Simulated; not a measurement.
# VSe2: the cost of one run

Program: an electronic-structure code. Level of theory: DFT PBE+D3(BJ), scalar-relativistic, plane waves, PAW. These are calculated values, not measurements.

4 further runs of the same task are left out: 1 that didn't finish, 3 set aside as unsound or not needed.

### 1 The structure to begin with

It takes space group P6_3/mmc (No. 194, hexagonal). The conventional cell has a = 3.279 Å, b = 3.279 Å, c = 12.793 Å, α = 90.00°, β = 90.00°, γ = 120.00°. W (site symmetry -6m2) is surrounded by 6 Se at 2.53 Å. Around Se (site symmetry 3m) lie 3 W at 2.53 Å.

As a file:

```cif
data_structure
_symmetry_space_group_name_H-M 'P 1'
_symmetry_Int_Tables_number 1
_cell_length_a 3.2790
_cell_length_b 3.2790
_cell_length_c 12.7928
_cell_angle_alpha 90.000
_cell_angle_beta 90.000
_cell_angle_gamma 120.000
_cell_volume 119.12
loop_
_atom_site_label
_atom_site_type_symbol
_atom_site_fract_x
_atom_site_fract_y
_atom_site_fract_z
_atom_site_occupancy
W1 W 0.66667 0.33333 0.25002 1
W2 W 0.33333 0.66667 0.74998 1
Se1 Se 0.33333 0.66667 0.38168 1
Se2 Se 0.66667 0.33333 0.88164 1
Se3 Se 0.33333 0.66667 0.11836 1
Se4 Se 0.66667 0.33333 0.61832 1
```

It goes back to an entry of the Materials Project.

It is the result of an earlier relaxation at this level (volume 19.85 Å³/atom; gap on the mesh: 0.90 eV).

### 2 W → V: the starting cell

VSe2 starts from the relaxed positions of WSe2, with all lengths scaled by 0.985, a guess from tabulated radii. Atoms that may carry a moment start with parallel spins.

### 3 Probe: one point at the start (VSe2)

input.yaml

```yaml
crystal:
  lattice:
    - [3.2294515576, 0.0, 0.0]
    - [-1.6147257788, 2.7967870892, 0.0]
    - [0.0, 0.0, 12.5993577319]
  atoms:
    - { symbol: V, position: [0.6666666667, 0.3333333333, 0.2500158208], spin: 2.0 }
    - { symbol: V, position: [0.3333333333, 0.6666666667, 0.7499841792], spin: 2.0 }
    - { symbol: Se, position: [0.3333333333, 0.6666666667, 0.3816757315] }
    - { symbol: Se, position: [0.6666666667, 0.3333333333, 0.8816436486] }
    - { symbol: Se, position: [0.3333333333, 0.6666666667, 0.1183563514] }
    - { symbol: Se, position: [0.6666666667, 0.3333333333, 0.6183242685] }
basis:
  ecutwfc: 420
kpoints:
  mp_grid: { grid: [6, 6, 2] }
hamiltonian:
  xc: pbe
  dispersion: d3bj
scf:
  occupations: { method: gaussian, width: 0.1 }
  lower_state_search: "off"
output:
  forces: true
  stress: true
  eigenvalues: true
  populations: true
magnetization:
  spin_polarized: true
```

Started as:

```bash
$ dft run input.yaml --threads 1 --pin off --max-ram 2560MiB --backend cpu --events-out ev --progress --plain --runs-dir out
```

**Question.** How long does this run take on 1 thread of AMD EPYC 7R43 (Zen 3), shared host, and how much memory does it need?

About 15 s, with a peak of 0.52 GiB.
